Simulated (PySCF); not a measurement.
# C4H6OSSi: NMR shifts, electronic excitations and K edges in gas and solvents

Aim: compute the NMR shifts, electronic excitations and K edges of C4H6OSSi (`[SiH3]Oc1cccs1`), and see what a dielectric continuum does where one was used.

Programs: PySCF 2.14.0, with density-fitted response routines of our own. Each step states its level of theory. These are calculated values for one molecule, in the gas phase or a continuum, unless marked as measured. Atoms count from 0, in the outputs and in this text.

### 1 Starting geometry

13 atoms, charge 0, multiplicity 1; geometry from: GFN2-xTB.

Bonds of the start (Å): Si0–O1 1.63, O1–C2 1.33, C2–C3 1.36, C3–C4 1.41, C4–C5 1.35, C5–S6 1.73, S6–C2 1.74, Si0–H7 1.46, Si0–H8 1.46, Si0–H9 1.45, C3–H10 1.07, C4–H11 1.08, C5–H12 1.07.

### 2 Geometry optimisation at PBE0-D3(BJ)/def2-SVP

The job: settings as JSON, then the geometry in Å.

```
{"job": {"xc": "PBE0", "basis": "def2-SVP", "d3": "d3bj", "grid": 1, "kind": "geom"}, "charge": 0, "multiplicity": 1}
Si     2.671559     0.071879     0.203582
O      1.289698    -0.274741    -0.597560
C      0.016773    -0.103704    -0.268857
C     -1.068425    -0.533189    -0.969376
C     -2.290043    -0.187719    -0.346011
C     -2.122823     0.494434     0.811279
S     -0.454504     0.737802     1.180495
H      2.744047     1.504956     0.486512
H      2.715267    -0.677059     1.459694
H      3.601253    -0.388318    -0.812509
H     -0.989065    -1.076136    -1.892907
H     -3.251584    -0.443973    -0.753013
H     -2.866543     0.876254     1.480943
```

What it wrote:

```text
step   0  E = -918.04066589  max force = 0.023111
step   1  E = -918.04593957  max force = 0.004995
step   2  E = -918.04612752  max force = 0.002741
step   3  E = -918.04609887  max force = 0.004249
step   4  E = -918.04620438  max force = 0.000746
step   5  E = -918.04620558  max force = 0.001164
step   6  E = -918.04622060  max force = 0.000384
step   7  E = -918.04622467  max force = 0.000232
optimisation converged
```

Run time: 75 s. Hardware: 1 thread, shared host.

The steps of the relaxation:

| step | energy from step 0 (eV) | largest force component (eV/Å) |
| --- | --- | --- |
| 0 | 0.0000 | 1.1884 |
| 1 | -0.1435 | 0.2569 |
| 2 | -0.1486 | 0.1409 |
| 3 | -0.1478 | 0.2185 |
| 4 | -0.1507 | 0.0384 |
| 5 | -0.1507 | 0.0599 |
| 6 | -0.1512 | 0.0197 |
| 7 | -0.1513 | 0.0119 |

Close pairs (by a distance rule), those that changed most:

| bond | before (Å) | after (Å) | change (Å) |
| --- | --- | --- | --- |
| Si0–O1 | 1.634 | 1.684 | +0.050 |
| Si0–H9 | 1.452 | 1.484 | +0.032 |
| Si0–H7 | 1.463 | 1.492 | +0.030 |
| Si0–H8 | 1.463 | 1.492 | +0.029 |
| C5–H12 | 1.071 | 1.088 | +0.017 |
| C4–H11 | 1.075 | 1.091 | +0.016 |
| C3–H10 | 1.074 | 1.089 | +0.015 |
| C4–C5 | 1.354 | 1.367 | +0.013 |

The next job starts from the end point, and lists it.

| at the end point | value |
| --- | --- |
| point group (found at 0.08 Å tolerance) | C1 |
| rotational constants (GHz, main isotopes) | 4.732, 1.211, 0.976 |
| dipole moment (D) | 0.61 |

### 3 Shielding tensors: PBE0/pcSseg-1 in benzene

The job: settings as JSON, then the geometry in Å.

```
{"job": {"kind": "nmr", "xc": "PBE0", "basis": "pcSseg-1", "solvent": "benzene", "pop": true}, "charge": 0, "multiplicity": 1}
Si     2.548723     0.202631     0.373550
O      1.140933    -0.187110    -0.464323
C     -0.130781     0.013787    -0.102059
C     -1.242282    -0.386646    -0.795886
C     -2.448024    -0.011866    -0.136499
C     -2.242351     0.660172     1.035830
S     -0.559666     0.856695     1.364499
H      2.601492     1.674502     0.612553
H      2.575801    -0.516489     1.680207
H      3.655561    -0.238850    -0.510924
H     -1.177723    -0.927263    -1.739496
H     -3.443313    -0.235817    -0.523195
H     -2.978654     1.056564     1.732566
```

With the program's defaults for keys left out, this is: GIAO PBE0/pcSseg-1 NMR shielding, non-relativistic, IEF-PCM benzene.

What it wrote:

```text
coarse grid: 12400 points
cycle   1  E = -918.2326679228  dE =  1.136e+00  |g| = 6.276e-01  |ddm| = 3.585e+00
cycle   2  E = -918.1419498440  dE =  9.072e-02  |g| = 9.278e-01  |ddm| = 1.255e+00
cycle   3  E = -918.3079350481  dE = -1.660e-01  |g| = 7.375e-02  |ddm| = 8.494e-01
cycle   4  E = -918.3088391943  dE = -9.041e-04  |g| = 3.602e-02  |ddm| = 9.709e-02
cycle   5  E = -918.3091009779  dE = -2.618e-04  |g| = 1.536e-02  |ddm| = 4.300e-02
cycle   6  E = -918.3091605415  dE = -5.956e-05  |g| = 2.907e-03  |ddm| = 1.692e-02
cycle   7  E = -918.3091624175  dE = -1.876e-06  |g| = 8.427e-04  |ddm| = 3.480e-03
final grid: 111944 points
cycle   8  E = -918.3629625655  dE = -1.041e-05  |g| = 1.078e-02  |ddm| = 2.627e-02
cycle   9  E = -918.3629294518  dE =  3.311e-05  |g| = 1.634e-02  |ddm| = 2.262e-02
cycle  10  E = -918.3629868816  dE = -5.743e-05  |g| = 1.360e-03  |ddm| = 1.466e-02
cycle  11  E = -918.3629872854  dE = -4.039e-07  |g| = 2.938e-04  |ddm| = 1.366e-03
cycle  12  E = -918.3629873048  dE = -1.940e-08  |g| = 8.750e-05  |ddm| = 3.359e-04
cycle  13  E = -918.3629873065  dE = -1.608e-09  |g| = 4.105e-05  |ddm| = 1.075e-04
cycle  14  E = -918.3629873069  dE = -4.359e-10  |g| = 6.247e-06  |ddm| = 4.037e-05
converged SCF energy = -918.3629873069

GIAO shielding tensors (ppm)
atom      isotropic    diamagn.    paramagn.     s11        s22        s33       span
  0 Si     380.583     878.256    -497.673    334.060    347.852    459.838    125.778
  1 O      240.341     397.079    -156.738    141.354    253.088    326.581    185.227
  2 C       14.674     254.767    -240.093    -56.000     26.125     73.896    129.896
  3 C       72.659     251.574    -178.914      6.022     65.667    146.289    140.267
  4 C       53.576     252.997    -199.420    -32.184     40.903    152.011    184.195
  5 C       66.450     262.069    -195.619    -19.285     80.117    138.518    157.803
  6 S      318.313    1057.735    -739.422    193.564    344.383    416.993    223.429
  7 H       26.168      28.193      -2.025     22.977     24.853     30.673      7.696
  8 H       26.219      28.231      -2.012     23.169     24.683     30.805      7.636
  9 H       26.272      27.839      -1.568     22.644     24.760     31.412      8.768
 10 H       24.749      30.873      -6.125     21.295     24.380     28.570      7.275
 11 H       24.319      29.028      -4.709     21.325     24.005     27.627      6.303
 12 H       24.822      30.094      -5.272     21.373     24.725     28.367      6.995
```

Run time: 32 s. Hardware: 1 thread, shared host.

The references, computed at this level on geometries of the same kind, shield at (ppm): 1H TMS 31.25, 13C TMS 184.9, 29Si TMS 351.9, 17O H2O 338.8, 33S CS2 496. Their shielding less the atom's gives the shift. The references are single molecules in the same continuum, so shifts against H2O, NH3, PH3, H3PO4 or CFCl3 are not on the usual liquid scales and can be off by tens of ppm. Atoms listed in one row are averaged.

| atoms | environment | σ (ppm) | δ (ppm) |
| --- | --- | --- | --- |
| C2 | aromatic carbon bearing oxygen | 14.7 | 170.2 |
| C4 | aromatic CH | 53.6 | 131.3 |
| C5 | aromatic CH next to the ring sulfur | 66.4 | 118.4 |
| C3 | aromatic CH | 72.7 | 112.2 |
| H11 | hydrogen on an aromatic CH | 24.32 | 6.94 |
| H10 | hydrogen on an aromatic CH | 24.75 | 6.51 |
| H12 | hydrogen on an aromatic CH next to the ring sulfur | 24.82 | 6.43 |
| H7, H8, H9 | hydrogen on a silicon bonded to O | 26.22 | 5.04 |
| Si0 | silicon bonded to O, 3 H | 380.6 | -28.7 |
| O1 | oxygen bonded to C, Si | 240.3 | 98.4 |
| S6 | aromatic ring sulfur | 318 | 177 |

Charges from the same density, by scheme (e):

| atoms | Mulliken | IAO | Hirshfeld | ESP fit |
| --- | --- | --- | --- | --- |
| Si0 | 0.68 | 0.83 | 0.39 | 0.60 |
| O1 | -0.60 | -0.56 | -0.20 | -0.38 |
| C2 | 0.08 | 0.06 | 0.04 | 0.16 |
| C3 | -0.12 | -0.24 | -0.11 | -0.12 |
| C4 | -0.07 | -0.17 | -0.08 | -0.34 |
| C5 | -0.30 | -0.34 | -0.10 | -0.22 |
| S6 | 0.20 | 0.27 | 0.08 | -0.01 |

Mayer bond orders: Si0–O1 0.85, O1–C2 0.98, C2–C3 1.55, C3–C4 1.25, C4–C5 1.60, C5–S6 1.13, S6–C2 1.14.

Ring of atoms C2, C3, C4, C5, S6: NICS(0) -13.0, NICS(1) -10.4, NICS(1)zz -23.4 ppm (means of both faces).

### 4 Shielding tensors: PBE0/pcSseg-1 in chloroform

The job, as its differences from that of step 3:

```diff
@@ -1,2 +1,2 @@
-{"job": {"kind": "nmr", "xc": "PBE0", "basis": "pcSseg-1", "solvent": "benzene", "pop": true}, "charge": 0, "multiplicity": 1}
+{"job": {"kind": "nmr", "xc": "PBE0", "basis": "pcSseg-1", "solvent": "chloroform", "pop": false}, "charge": 0, "multiplicity": 1}
 Si     2.548723     0.202631     0.373550
```

Method: GIAO PBE0/pcSseg-1 NMR shielding, non-relativistic, IEF-PCM chloroform.

What it wrote:

```text
coarse grid: 12400 points
cycle   1  E = -918.2349623673  dE =  1.134e+00  |g| = 6.250e-01  |ddm| = 3.584e+00
cycle   2  E = -918.1497609613  dE =  8.520e-02  |g| = 9.140e-01  |ddm| = 1.217e+00
cycle   3  E = -918.3094692731  dE = -1.597e-01  |g| = 7.204e-02  |ddm| = 8.106e-01
cycle   4  E = -918.3102912821  dE = -8.220e-04  |g| = 3.506e-02  |ddm| = 8.946e-02
cycle   5  E = -918.3105445361  dE = -2.533e-04  |g| = 1.387e-02  |ddm| = 4.045e-02
cycle   6  E = -918.3105917970  dE = -4.726e-05  |g| = 2.847e-03  |ddm| = 1.527e-02
cycle   7  E = -918.3105935646  dE = -1.768e-06  |g| = 9.356e-04  |ddm| = 3.423e-03
final grid: 111944 points
cycle   8  E = -918.3643846450  dE = -1.046e-05  |g| = 1.081e-02  |ddm| = 2.649e-02
cycle   9  E = -918.3643532474  dE =  3.140e-05  |g| = 1.619e-02  |ddm| = 2.239e-02
cycle  10  E = -918.3644093136  dE = -5.607e-05  |g| = 1.293e-03  |ddm| = 1.415e-02
cycle  11  E = -918.3644096648  dE = -3.512e-07  |g| = 2.646e-04  |ddm| = 1.254e-03
cycle  12  E = -918.3644096801  dE = -1.531e-08  |g| = 8.194e-05  |ddm| = 3.004e-04
cycle  13  E = -918.3644096815  dE = -1.413e-09  |g| = 3.822e-05  |ddm| = 9.954e-05
cycle  14  E = -918.3644096819  dE = -3.797e-10  |g| = 5.697e-06  |ddm| = 3.710e-05
converged SCF energy = -918.3644096819

GIAO shielding tensors (ppm)
atom      isotropic    diamagn.    paramagn.     s11        s22        s33       span
  0 Si     379.891     878.218    -498.327    333.415    347.125    459.133    125.717
  1 O      240.102     397.260    -157.158    141.209    252.293    326.803    185.594
  2 C       14.607     254.771    -240.165    -56.149     26.137     73.832    129.982
  3 C       72.715     251.584    -178.869      6.070     65.672    146.404    140.333
  4 C       53.392     253.003    -199.612    -32.421     40.361    152.235    184.656
  5 C       66.076     262.045    -195.969    -19.734     79.394    138.568    158.302
  6 S      318.463    1057.677    -739.214    194.725    344.293    416.372    221.647
  7 H       26.160      28.158      -1.998     22.966     24.846     30.668      7.702
  8 H       26.210      28.194      -1.984     23.157     24.675     30.799      7.643
  9 H       26.248      27.788      -1.539     22.614     24.735     31.396      8.782
 10 H       24.698      30.816      -6.118     21.230     24.320     28.544      7.314
 11 H       24.248      29.001      -4.753     21.230     23.938     27.575      6.345
 12 H       24.721      30.031      -5.310     21.245     24.610     28.308      7.062
```

Wall time 27 s (1 thread, shared host).

In short: δ C2 170.6, C4 131.8, C5 119.1, C3 112.4, H11 7.00, H10 6.55 ppm.

### 5 Excited states and response: wB97X-D/def2-SVPD

The job, as its differences from that of step 4:

```diff
@@ -1,2 +1,2 @@
-{"job": {"kind": "nmr", "xc": "PBE0", "basis": "pcSseg-1", "solvent": "chloroform", "pop": false}, "charge": 0, "multiplicity": 1}
+{"job": {"kind": "uv", "xc": "wB97X-D", "basis": "def2-SVPD", "dynamic": true, "nstates": 6, "ntriplets": 0}, "charge": 0, "multiplicity": 1}
 Si     2.548723     0.202631     0.373550
```

Level: TDDFT wB97X-D/def2-SVPD, vertical, gas phase, core orbitals frozen in the response.

What it wrote:

```text
coarse grid: 12400 points
cycle   1  E = -918.2886205786  dE =  1.256e+00  |g| = 6.120e-01  |ddm| = 5.884e+00
cycle   2  E = -918.2832919508  dE =  5.329e-03  |g| = 6.931e-01  |ddm| = 1.752e+00
cycle   3  E = -918.3702403375  dE = -8.695e-02  |g| = 6.144e-02  |ddm| = 8.077e-01
cycle   4  E = -918.3709694547  dE = -7.291e-04  |g| = 3.325e-02  |ddm| = 1.998e-01
cycle   5  E = -918.3712365202  dE = -2.671e-04  |g| = 1.151e-02  |ddm| = 8.491e-02
cycle   6  E = -918.3712715552  dE = -3.503e-05  |g| = 1.978e-03  |ddm| = 3.250e-02
cycle   7  E = -918.3712729777  dE = -1.423e-06  |g| = 7.576e-04  |ddm| = 7.103e-03
final grid: 111944 points
cycle   8  E = -918.4874585893  dE = -8.175e-05  |g| = 4.305e-03  |ddm| = 1.560e-01
cycle   9  E = -918.4874603960  dE = -1.807e-06  |g| = 3.562e-03  |ddm| = 2.385e-02
cycle  10  E = -918.4874633991  dE = -3.003e-06  |g| = 7.386e-04  |ddm| = 9.538e-03
cycle  11  E = -918.4874635459  dE = -1.468e-07  |g| = 2.901e-04  |ddm| = 2.079e-03
cycle  12  E = -918.4874635671  dE = -2.122e-08  |g| = 9.656e-05  |ddm| = 8.971e-04
cycle  13  E = -918.4874635705  dE = -3.397e-09  |g| = 3.366e-05  |ddm| = 3.483e-04
cycle  14  E = -918.4874635709  dE = -4.043e-10  |g| = 1.107e-05  |ddm| = 1.015e-04
converged SCF energy = -918.4874635709

Static polarisability (au): isotropic 93.245, principal 66.012 94.528 119.196

Singlet excitations
state   eV       nm        f      main configurations
  1   5.1367    241.4   0.00055   H->L 0.79, H->L+3 0.11
  2   5.3827    230.3   0.13263   H->L+1 0.94
  3   5.9676    207.8   0.00134   H-1->L 0.61, H-1->L+3 0.15
  4   6.0553    204.8   0.03741   H-1->L+1 0.71, H->L+6 0.13
  5   6.0971    203.3   0.00062   H->L+2 0.59, H->L+3 0.15
  6   6.6768    185.7   0.00208   H->L+5 0.47, H->L+3 0.17, H->L+4 0.13
```

Wall time 48 s (1 thread, shared host).

The orbitals next to the gap, with their largest atomic shares:

| orbital | eV | atoms |
| --- | --- | --- |
| HOMO−3 | -11.52 | Si0 24 %, O1 20 %, H8 17 % |
| HOMO−2 | -11.13 | O1 29 %, S6 24 %, Si0 13 % |
| HOMO−1 | -9.11 | S6 43 %, C4 18 %, C3 18 % |
| HOMO | -8.04 | C5 25 %, C2 20 %, C3 16 % |
| LUMO | 1.40 | Si0 29 %, S6 22 %, H8 9 % |
| LUMO+1 | 1.47 | S6 22 %, C5 19 %, C2 19 % |
| LUMO+2 | 1.99 | Si0 31 %, S6 30 %, H7 6 % |

With each of the 6 states as a Gaussian band of 0.4 eV half-width at 1/e, the curve within the window shown has maxima at 230 nm (ε 5,500) L/(mol cm). Beyond the last state computed it falls off for lack of states. The curve at chosen wavelengths:

```
 nm  ε (L/mol/cm)
178            56
182           113
186           226
189           380
193           709
197          1141
201          1567
205          1913
208          2153
212          2574
216          3228
220          4078
224          4902
227          5328
231          5474
235          5102
239          4336
243          3383
246          2668
250          1826
254          1171
258           708
262           406
265           260
269           138
273            70
```

Ground-state properties from the same run:

| property | computed |
| --- | --- |
| dipole moment (D) | 0.47 |
| polarisability (Å³) | 13.82 |
| HOMO–LUMO gap (eV) | 9.44 |
| −ε(HOMO) (eV) | 8.04 |
| C6 with itself (au) | 3193 |

[end of part 1 of 2]
